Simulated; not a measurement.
# ZnSb2: properties of a relaxed candidate

This session takes a relaxed cell of ZnSb2 and sets out to see whether it has a gap, which orbitals make up the states near it and how charge is shared, tighten the relaxation and test it by its phonons.

Method: DFT PBE+D3(BJ), scalar-relativistic, plane waves, PAW.

## (1) Starting point

The structure is trigonal, space group P-3m1 (No. 164). Conventional cell: a = 4.082 Å, b = 4.082 Å, c = 4.984 Å, α = 90.00°, β = 90.00°, γ = 120.00°. Zn (site symmetry -3m) has 6 Sb at 2.81 Å in its first shell of neighbours. Around Sb (site symmetry 3m) lie 3 Zn at 2.81 Å and 3 Sb at 3.03 Å.

Structure file:

```cif
data_structure
_symmetry_space_group_name_H-M 'P-3m1'
_symmetry_Int_Tables_number 164
_cell_length_a 4.0815
_cell_length_b 4.0815
_cell_length_c 4.9840
_cell_angle_alpha 90.000
_cell_angle_beta 90.000
_cell_angle_gamma 120.000
_cell_volume 71.90
loop_
_atom_site_label
_atom_site_type_symbol
_atom_site_symmetry_multiplicity
_atom_site_Wyckoff_symbol
_atom_site_fract_x
_atom_site_fract_y
_atom_site_fract_z
_atom_site_occupancy
Zn1 Zn 1 a 0.00000 0.00000 0.00000 1
Sb1 Sb 2 d 0.33333 0.66667 0.69105 1
```

The cell was relaxed beforehand at this level, from a generated guess; it is a trial structure. At a tolerance of 0.05 Å it has space group P-3m1 (No. 164); it has 23.97 Å³/atom, an uncorrected energy of +0.08 eV/atom over the elements.

## (2) Bands, states and charges

input.yaml

```yaml
crystal:
  lattice:
    - [4.0815479356, 0.0, 0.0]
    - [-2.0407739678, 3.534724199, 0.0]
    - [0.0, 0.0, 4.9839584113]
  atoms:
    - { symbol: Zn, position: [0.0, 0.0, 0.0] }
    - { symbol: Sb, position: [0.3333333333, 0.6666666667, 0.6910517093] }
    - { symbol: Sb, position: [0.6666666667, 0.3333333333, 0.3089482907] }
basis:
  ecutwfc: 420
kpoints:
  mp_grid: { grid: [12, 12, 10] }
  band_path:
    path:
      - [[0.0, 0.0, 0.0], [0.5, 0.0, 0.0], [0.33333333, 0.33333333, 0.0], [0.0, 0.0, 0.0], [0.0, 0.0, 0.5], [0.5, 0.0, 0.5], [0.33333333, 0.33333333, 0.5], [0.0, 0.0, 0.5]]
      - [[0.5, 0.0, 0.5], [0.5, 0.0, 0.0]]
      - [[0.33333333, 0.33333333, 0.5], [0.33333333, 0.33333333, 0.0]]
    npoints: 14
hamiltonian:
  xc: pbe
  dispersion: d3bj
scf:
  occupations: { method: gaussian, width: 0.1 }
  n_extra_bands: 7
output:
  forces: true
  stress: true
  eigenvalues: true
  populations: true
  dos: { projected: true, de: 0.02, nscf_kmesh: { grid: [15, 15, 12] } }
  bader: true
  write_density: true
  write_potential: true
  elf: true
  volumetric_format: npy
```

Launch:

```console
dft run input.yaml --threads 1 --pin off --max-ram 2560MiB --backend cpu --events-out ev --progress --plain --runs-dir out
```

Log:

```text
Warning: RAYON_NUM_THREADS=1 ignored (pool sized by the plan → 1); use --threads N
scf.n_extra_bands = 7 over 21 filled bands (N_el = 42.0): the run solves 28 bands
Engine: dft, x86_64-unknown-linux-gnu
Pseudopotentials: kind: paw
Pseudopotential: Zn, paw, valence charge 12, recommended cutoff 420 eV (normal), Zn.paw
Pseudopotential: Sb, paw, valence charge 15, recommended cutoff 420 eV (normal), Sb.paw
Functional definition: PBE
  parameter kappa = 0.804
  parameter beta = 0.06672455060314922
  exchange = pbe_x(kappa = kappa, mu = beta*pi^2/3)
  correlation = pbe_c(beta = beta)
Crystal: 3 atoms, lattice volume = 71.904 Å³
Basis set: ecut = 420 eV, 1385 PW (Γ), exchange–correlation on 60×60×72 points (8 copies of the dense FFT grid, shifted against one another)
Bands: 28, of which v1, the nominal top of the filled ones, is band 21 counted from 1 (20 counted from 0)
Symmetry: 12 space group operations
Space group: P-3m1 (ITA 164), of the structure as read, at distance tolerance 4.2e-5 Å
k-points: 162 of 1440
Non-local potential: Zn, projectors of the file, l = 0: 2, l = 1: 2, l = 2: 3, l = 3: 1
Non-local potential: Sb, projectors of the file, l = 0: 2, l = 1: 2, l = 2: 2, l = 3: 2
PAW form: soft (Blöchl's): semilocal exchange-correlation on the pseudo side does not see the compensation charge
PAW one-centre angular grid: Zn, 590 points (default); XC on 64 Gauss nodes
PAW one-centre angular grid: Sb, 590 points (default); XC on 64 Gauss nodes
Initial density: superposition of atomic densities (neutral atoms: chi_scale 0, normalization atom), corrected by the library's trained network
Initial wavefunctions: pseudopotential atomic-orbital guess
Functional: x = pbe(κ = 0.804, μ = 0.2195149727645171), c = pbe(β = 0.06672455060314922)
SCF iter   1: F=—  HF=-16289.117207 eV  |F-HF|=—  |Δ(HF+E_count)|=         —  Δρ=1.43e-3  dr2=1.28e-3  ethr=1.77e-3  ⟨swp⟩=7.9  Hψ=23433  notcnv=0  defer=37
preconditioner: auto → Kerker (q_TF=auto, 2.494 Å⁻¹)  [metal: Δε(μ)=0.050 eV  Ē_g=10.878 eV  σ=0.100 eV  W_gap=0.26  n_scr=20 (ndim 8)  ℏωp=20.5 eV  f_vac=0.000  D(μ)=1.05/eV (n_scr^D=2)]
SCF iter   2: F=—  HF=-16289.116353 eV  |F-HF|=—  |Δ(HF+E_count)|=   8.54e-4  Δρ=8.70e-4  dr2=8.56e-4  ethr=3.05e-6  ⟨swp⟩=2.0  Hψ=9191  notcnv=0  defer=42
SCF iter   3: F=—  HF=-16289.116321 eV  |F-HF|=—  |Δ(HF+E_count)|=   3.17e-5  Δρ=4.35e-4  dr2=1.85e-4  ethr=2.04e-6  ⟨swp⟩=2.9  Hψ=7563  notcnv=0  defer=42
SCF iter   4: F=—  HF=-16289.116334 eV  |F-HF|=—  |Δ(HF+E_count)|=   1.29e-5  Δρ=1.88e-4  dr2=1.41e-5  ethr=4.41e-7  ⟨swp⟩=2.0  Hψ=6012  notcnv=0  defer=42
SCF iter   5: F=—  HF=-16289.116343 eV  |F-HF|=—  |Δ(HF+E_count)|=   9.41e-6  Δρ=1.61e-4  dr2=1.38e-5  ethr=3.35e-8  ⟨swp⟩=2.1  Hψ=7705  notcnv=0  defer=42
SCF iter   6: F=—  HF=-16289.116336 eV  |F-HF|=—  |Δ(HF+E_count)|=   7.51e-6  Δρ=4.55e-5  dr2=1.21e-6  ethr=3.29e-8  ⟨swp⟩=2.0  Hψ=5729  notcnv=0  defer=42
SCF iter   7: F=-16289.116336 eV  HF=-16289.116336 eV  |F-HF|=2.01e-8  |Δ(HF+E_count)|=   6.02e-9  Δρ=8.99e-6  dr2=6.55e-8  ethr=2.38e-10  ⟨swp⟩=11.2  Hψ=34778  notcnv=0
SCF 1 converged in 7 iterations: F = -16289.116336 eV  dr2 = 6.55e-8
NSCF: frozen V_eff on 129 k-points
NSCF: frozen V_eff on 284 k-points
SCF converged after 7 iterations
Free energy (F): -16289.116336 eV
Harris-Foulkes:  -16289.116336 eV  (|F-HF|=2.01e-8)
Internal energy: -16289.111082 eV  (E = F + TS)
E sigma→0 (E₀):  -16289.113709 eV
Entropy (-TS):   -0.005253 eV (-1.751 meV/atom)
Fermi energy:    10.696849 eV
--- Per-component energies (eV) ---
  E_band       = -264.606913
  E_kinetic    = 545.903585
  E_local      = -4654.883136  (includes V_loc(G=0)·N_el)
  E_nonlocal   = 1335.724971
  E_hartree    = 2067.952906
  E_xc         = -414.967880
  E_vxc        = -245.639677  (∫ρ·V_xc dr)
  E_paw        = -10976.103071  (= ΣΔE_a)
  E_vpaw       = -1381.623749  (= ΣTr[D̂ρ^β])
  E_aug_tail   = -0.000367  (compensation charges beyond the density's cutoff)
  E_ewald      = -4191.333011
  E_disp       = -1.405078  (pairwise vdW)
  E_smearing   = -0.005253  (= −TS)
  E_closure    = 0.000000  (closes the sum)
  Σ components = -16289.116336   (vs F -16289.116336, Δ=0.00e0)
--- Forces (eV/Å), atoms counted from 1 ---
  atom   1  Zn     0.00000000     0.00000000     0.00000000
  atom   2  Sb    -0.00000000     0.00000000    -0.00411683
  atom   3  Sb     0.00000000    -0.00000000     0.00411683
  max |Σ_I F_I| component: 8.67e-19 eV/Å
--- Stress (GPa, compression-positive) ---
        0.022208      -0.000000      -0.000000
        0.000000       0.022208       0.000000
       -0.000000       0.000000       0.003943
  P = ⅓ Tr σ = 0.0161 GPa (0.161 kbar)
--- Band table (eV; the first three rows and the last of 162) ---
  k-point 0: bands = ["-18.4150", "-18.4150", "-18.3689", "-18.3446", "-18.3446", "-18.3058", "-18.2931", "-18.2931", "-18.2585", "-18.2585", "-1.6324", "3.2839", "3.2839", "3.2985", "3.3870", "3.4401", "3.4401", "5.8217", "10.3473", "10.3473", "11.6522", "11.6522", "12.7335", "14.0813", "16.1134", "17.0640", "17.0640", "19.4391"]
  k-point 1: bands = ["-18.4150", "-18.4150", "-18.3689", "-18.3452", "-18.3452", "-18.3057", "-18.2926", "-18.2926", "-18.2585", "-18.2585", "-1.5797", "2.9052", "3.2848", "3.2848", "3.4248", "3.4398", "3.4398", "6.2575", "10.3523", "10.3523", "11.7060", "11.7060", "12.7246", "14.0697", "15.9857", "16.7407", "16.7407", "18.6708"]
  k-point 2: bands = ["-18.4148", "-18.4148", "-18.3688", "-18.3467", "-18.3467", "-18.3054", "-18.2914", "-18.2914", "-18.2586", "-18.2586", "-1.4253", "2.1964", "3.2871", "3.2871", "3.4340", "3.4390", "3.4390", "7.1940", "10.3671", "10.3671", "11.8570", "11.8570", "12.6116", "14.0651", "15.7901", "16.0966", "16.0966", "17.8306"]
  k-point 161: bands = ["-18.4083", "-18.3501", "-18.3501", "-18.3327", "-18.3327", "-18.3311", "-18.3032", "-18.3032", "-18.3003", "-18.2676", "1.4491", "1.4491", "3.3857", "3.3857", "3.4672", "3.7028", "3.7028", "6.0953", "6.2360", "6.2360", "6.4726", "14.6220", "14.6220", "16.9792", "17.1560", "17.7402", "17.7402", "19.5029"]
--- Löwdin populations: 3 sites ---
  site symbol       q [e]
     0     Zn     10.9843
     1     Sb     15.3643
     2     Sb     15.3643
  spilling = 0.006836 (of n_electrons = 42.000000)
--- Bader charges: 3 sites ---
  site symbol  charge [e]  shift [e]
     0     Zn      0.1131     0.0023
     1     Sb     -0.0565     0.0012
     2     Sb     -0.0565     0.0012
  estimated error of the sums over rays = 4.5e-4 e
```

Run time: 2.1 min. Hardware: 1 thread of Intel Xeon at 2.50GHz (Skylake/Cascade Lake), shared host; peak memory 0.64 GiB.

By site:

```csv
atom,Löwdin electrons,Bader charge (e),Bader volume (Å³)
Zn1,10.98,+0.11,16.8
Sb2,15.36,-0.06,27.5
Sb3,15.36,-0.06,27.5
```

The Löwdin counts miss 0.29 of the 42 electrons, which the atomic orbitals do not span, so they are no charges.

From bands.tsv, the levels nearest the Fermi level at the path's corners, in eV from the Fermi level:

```tsv
point	band 18	band 19	band 20	band 21	band 22	band 23	band 24	band 25
Γ	-4.88	-0.35	-0.35	0.95	0.95	2.04	3.38	5.42
M	-3.96	-2.72	-2.70	-1.50	-1.46	2.86	2.90	4.76
K	-5.96	-1.80	-1.80	-0.60	-0.57	-0.57	1.17	6.61
Γ	-4.88	-0.35	-0.35	0.95	0.95	2.04	3.38	5.42
A	-0.28	-0.28	-0.24	-0.17	1.68	1.68	4.09	4.09
L	-5.49	-5.39	-1.37	-0.42	0.28	0.42	5.16	6.44
H	-4.60	-4.46	-4.46	-4.22	3.92	3.92	6.28	6.46
A	-0.28	-0.28	-0.24	-0.17	1.68	1.68	4.09	4.09
L	-5.49	-5.39	-1.37	-0.42	0.28	0.42	5.16	6.44
M	-3.96	-2.72	-2.70	-1.50	-1.46	2.86	2.90	4.76
H	-4.60	-4.46	-4.46	-4.22	3.92	3.92	6.28	6.46
K	-5.96	-1.80	-1.80	-0.60	-0.57	-0.57	1.17	6.61
```

Counts of states by energy window (eV from the Fermi level), total and by projection:

| from | to | total | Zn 4s | Zn 3d | Sb 5s | Sb 5p |
| --- | --- | --- | --- | --- | --- | --- |
| -8 | -7 | 9.23 | 0.02 | 8.84 | 0.15 | 0.22 |
| -7 | -6 | 0.83 | 0.01 | 0.60 | 0.17 | 0.04 |
| -6 | -5 | 0.80 | 0.19 | 0.03 | 0.05 | 0.52 |
| -5 | -4 | 1.33 | 0.21 | 0.04 | 0.15 | 0.92 |
| -4 | -3 | 1.21 | 0.10 | 0.02 | 0.12 | 0.94 |
| -3 | -2 | 1.70 | 0.07 | 0.03 | 0.11 | 1.44 |
| -2 | -1 | 1.47 | 0.08 | 0.02 | 0.09 | 1.22 |
| -1 | 0 | 1.43 | 0.10 | 0.01 | 0.09 | 1.13 |
| 0 | 1 | 1.45 | 0.08 | 0.01 | 0.08 | 1.12 |
| 1 | 2 | 1.43 | 0.08 | 0.01 | 0.06 | 1.11 |
| 2 | 3 | 1.12 | 0.09 | 0.01 | 0.04 | 0.82 |
| 3 | 4 | 1.19 | 0.22 | 0.00 | 0.04 | 0.52 |
| 4 | 5 | 1.75 | 0.23 | 0.00 | 0.03 | 0.48 |
| 5 | 6 | 1.71 | 0.08 | 0.00 | 0.01 | 0.23 |

Below -8 eV lie 24 or so more states.

Density in a lattice plane of the grid's cell (edges 4.08 and 4.98 Å, at 0.000 of the third edge), which holds Zn.

Ten even steps from ' ' (0.03 e/Å³) to '@' (45.75 e/Å³):
```
++--..                              ..--
..                                      
                                        
                                        
                                        
                                        
                                        
                                        
                                        
                                        
                                        
                                        
                                        
                                        
                                        
                                        
                                        
..                                      
++--..                              ..--
@@**..                              ..**
```
Columns run along the first of these edges and rows up along the second, over one cell in 20 and 20 even steps from the bottom left corner. Atoms in the plane (fractional): Zn at (0.00, 0.00).

ELF in the same plane.

Values, 12 rows by 10 columns:
```
0.01 0.07 0.21 0.27 0.30 0.28 0.30 0.27 0.21 0.07
0.19 0.21 0.25 0.39 0.45 0.45 0.45 0.39 0.25 0.21
0.21 0.24 0.32 0.45 0.47 0.45 0.47 0.45 0.32 0.24
0.14 0.16 0.26 0.43 0.47 0.45 0.47 0.43 0.26 0.16
0.05 0.07 0.18 0.38 0.51 0.53 0.51 0.38 0.18 0.07
0.03 0.05 0.15 0.35 0.52 0.58 0.52 0.35 0.15 0.05
0.05 0.07 0.18 0.38 0.51 0.53 0.51 0.38 0.18 0.07
0.14 0.16 0.26 0.43 0.47 0.45 0.47 0.43 0.26 0.16
0.21 0.24 0.32 0.45 0.47 0.45 0.47 0.45 0.32 0.24
0.19 0.21 0.25 0.39 0.45 0.45 0.45 0.39 0.25 0.21
0.01 0.07 0.21 0.27 0.30 0.28 0.30 0.27 0.21 0.07
0.00 0.01 0.19 0.23 0.21 0.17 0.21 0.23 0.19 0.01
```
Columns run along the first of these edges and rows up along the second, over one cell in 10 and 12 even steps from the bottom left corner. Atoms in the plane (fractional): Zn at (0.00, 0.00).

Both are smooth fields of the valence electrons: close to the nuclei they are not physical.

The highest ELF values outside the cores: 0.58 on the Sb–Sb line, 1.5 Å from Sb; 0.54 on the Sb–Zn line, 1.3 Å from Sb.

## (3) Changed: ecutwfc 29.4 Ry, dispersion d4

input.yaml

```yaml
crystal:
  lattice:
    - [4.0815479356, 0.0, 0.0]
    - [-2.0407739678, 3.534724199, 0.0]
    - [0.0, 0.0, 4.9839584113]
  atoms:
    - { symbol: Zn, position: [0.0, 0.0, 0.0] }
    - { symbol: Sb, position: [0.3333333333, 0.6666666667, 0.6910517093] }
    - { symbol: Sb, position: [0.6666666667, 0.3333333333, 0.3089482907] }
basis:
  ecutwfc: "29.4 Ry"
kpoints:
  mp_grid: { grid: [12, 12, 10] }
hamiltonian:
  xc: pbe
  dispersion: d4
scf:
  occupations: { method: gaussian, width: 0.1 }
output:
  forces: true
  eigenvalues: true
  stress: true
```

Launch:

```console
dft run input.yaml --threads 1 --pin off --max-ram 2560MiB --backend cpu --events-out ev --progress --plain --runs-dir out
```

Log (excerpt; [...] marks lines left out):

```text
Warning: basis.ecutwfc = 400.00737781602356 eV is below the records' recommended 420 eV, and the density's cutoff is lower with it unless basis.ecutrho_ratio is high enough to keep the records' density cutoff: compare with a run at a higher cutoff
Warning: RAYON_NUM_THREADS=1 ignored (pool sized by the plan → 1); use --threads N
[...]
[... 4 set-up lines as earlier in the session ...]
[...]
Free energy (F): -16289.143646 eV
[...]
E sigma→0 (E₀):  -16289.141019 eV
Entropy (-TS):   -0.005254 eV (-1.751 meV/atom)
Fermi energy:    10.697064 eV
[...]
--- Forces (eV/Å), atoms counted from 1 ---
  atom   1  Zn     0.00000000     0.00000000     0.00000000
  atom   2  Sb     0.00000000     0.00000000     0.00420156
  atom   3  Sb     0.00000000    -0.00000000    -0.00420156
[...]
--- Stress (GPa, compression-positive) ---
        0.162241      -0.000000      -0.000000
        0.000000       0.162241       0.000000
       -0.000000       0.000000       0.121331
  P = ⅓ Tr σ = 0.1486 GPa (1.486 kbar)
--- Band table (eV; the first three rows and the last of 162) ---
[... band rows left out ...]
[...]
```

It took 28 s on 1 thread of Intel Xeon at 2.50GHz (Skylake/Cascade Lake), shared host; peak memory 0.52 GiB.

| run | ending | energy change | pressure (GPa) | gap (eV) | force (eV/Å) | cycles | time |
| --- | --- | --- | --- | --- | --- | --- | --- |
| step 2 | converged | 0 | 0.0 | 0.00 | 0.00 | 7 | 2.1 min |
| variant | converged | -9.1 meV/atom (dispersion and other settings together) | 0.1 | 0.00 | 0.00 | 7 | 28 s |

Changing the cutoff and dispersion term moves the energy by -9.1 meV/atom. The log warns that the cutoff is under what these potentials recommend, so the shift holds truncation error.

[end of part 1 of 3]
